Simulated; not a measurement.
# Si2Te3I: what a guessed cell relaxes into, part 2 of 2

Where does this trial cell of Si2Te3I go when cell and atoms are let free?

DFT PBE, scalar-relativistic, plane waves, PAW.

### Step 4. Variant: pseudopotentials.kind paw, pseudopotentials.source jth, dr2_threshold 1.0e-09

input.yaml reads:

```yaml
crystal:
  lattice:
    - [7.5339167263, 0.0, 0.0]
    - [-3.7669583632, 6.524563275, 0.0]
    - [0.0, 0.0, 3.5583404662]
  atoms:
    - { symbol: Si, position: [0.3333333333, 0.6666666667, 0.0] }
    - { symbol: Si, position: [0.6666666667, 0.3333333333, 0.0] }
    - { symbol: Te, position: [0.5, 0.0, 0.5] }
    - { symbol: Te, position: [0.5, 0.5, 0.5] }
    - { symbol: Te, position: [0.0, 0.5, 0.5] }
    - { symbol: I, position: [0.0, 0.0, 0.0] }
basis:
  ecutwfc: 420
kpoints:
  mp_grid: { grid: [6, 6, 10] }
hamiltonian:
  xc: pbe
  pseudopotentials: { kind: paw, source: jth }
scf:
  occupations: { method: gaussian, width: 0.1 }
  convergence: { dr2_threshold: 1.0e-09 }
output:
  forces: true
  eigenvalues: true
  stress: true
```

On the command line:

```console
dft run input.yaml --threads 1 --pin off --max-ram 2048MiB --backend cpu --events-out ev --progress --plain --runs-dir out
```

The log of the run, shortened:

```text
Warning: basis.ecutwfc = 420 eV is below the records' recommended 540 eV, and the density's cutoff is lower with it unless basis.ecutrho_ratio is high enough to keep the records' density cutoff: compare with a run at a higher cutoff
Warning: <dir> the checks of this Si dataset prove no rule for summing its radial tables, as where they were carried onto another mesh than they were made on, and Gregory's rule is taken, under which a leading mesh point left out moves its sums only by what lay on the interval it spanned. [...]
Warning: <dir> the checks of this Te dataset prove no rule for summing its radial tables, as where they were carried onto another mesh than they were made on, and Gregory's rule is taken, under which a leading mesh point left out moves its sums only by what lay on the interval it spanned. [...]
Warning: <dir> the checks of this I dataset prove no rule for summing its radial tables, as where they were carried onto another mesh than they were made on, and Gregory's rule is taken, under which a leading mesh point left out moves its sums only by what lay on the interval it spanned. [...]
Warning: output.stress: scf.convergence.dr2_threshold = 1e-9 eV is looser than the 6e-10 eV advised for a printed stress (1e-10 eV for each atom of the cell: 6). What an SCF threshold leaves in a stress goes as its square root, and in the free energy as the threshold itself, and one [...]
Warning: RAYON_NUM_THREADS=1 ignored (pool sized by the plan → 1); use --threads N
[...]
k-points: 42 of 360
[...]
SCF iter   1: F=—  HF=-21225.090150 eV  |F-HF|=—  |Δ(HF+E_count)|=         —  Δρ=1.60e-2  dr2=9.61e-1  ethr=3.10e-3  ⟨swp⟩=16.7  Hψ=9782  notcnv=0
[...]
SCF iter  11: F=-21224.967199 eV  HF=-21224.967199 eV  |F-HF|=2.40e-10  |Δ(HF+E_count)|=  5.42e-10  Δρ=1.28e-7  dr2=2.08e-11  ethr=3.03e-12  ⟨swp⟩=17.6  Hψ=8149  notcnv=0
[...]
SCF converged after 11 iterations
Free energy (F): -21224.967199 eV
[...]
E sigma→0 (E₀):  -21224.955126 eV
Entropy (-TS):   -0.024145 eV (-4.024 meV/atom)
Fermi energy:    5.631651 eV
[...]
--- Forces (eV/Å), atoms counted from 1 ---
  atom   1  Si    -0.00000000     0.00000000     0.00000000
  atom   2  Si     0.00000000    -0.00000000     0.00000000
  atom   3  Te     0.00000000     0.00000000     0.00000000
  atom   4  Te     0.00000000     0.00000000     0.00000000
  atom   5  Te    -0.00000000     0.00000000     0.00000000
  atom   6  I     -0.00000000    -0.00000000     0.00000000
[...]
--- Stress (GPa, compression-positive) ---
        0.048498       0.000000       0.000000
        0.000000       0.048498       0.000000
        0.000000       0.000000       0.225581
  P = ⅓ Tr σ = 0.1075 GPa (1.075 kbar)
--- Band table (eV; the first three rows and the last of 42) ---
[... band rows left out ...]
[...]
```

It took 12 s on 1 thread of Arm Neoverse V1, shared host; peak memory 0.46 GiB.

| run | ending | energy change | pressure (GPa) | gap (eV) | force (eV/Å) | cycles | time |
| --- | --- | --- | --- | --- | --- | --- | --- |
| step 3 | converged | - | 0.0 | 0.00 | 0.00 | - | 3.1 min |
| variant | converged | not comparable | 0.1 | 0.00 | 0.00 | 11 | 12 s |

A change of potentials puts the total energy on another scale; pressure, gap, moments and forces, where computed, barely move. The cutoff is under what these potentials recommend, as the log warns, so basis error is mixed in.

### Step 5. Outcome

The summary covers parts 1 to 2. Changes of volume or cell count from the first structure of part 1.

```
                              quantity                                                                       value
symmetry at the end (tolerance 0.05 Å)                                                space group P6/mmm (No. 191)
                     conventional cell  a = 7.534 Å, b = 7.534 Å, c = 3.558 Å, α = 90.00°, β = 90.00°, γ = 120.00°
                                volume                                                               29.15 Å³/atom
              energy over the elements                                                               +0.35 eV/atom
                       gap on the mesh                                                                none (metal)
```

In words: The space group P6/mmm (No. 191) is kept, and the volume per atom grows by 2.6 % from the first guess. With a positive formation energy it can't be a ground state. No finished test with a distortion of lower symmetry is shown, so the end may be a saddle point. The runs treat I, Te without spin-orbit coupling. Spin polarisation is off in the runs that give these values; a magnetic solution could lie lower.
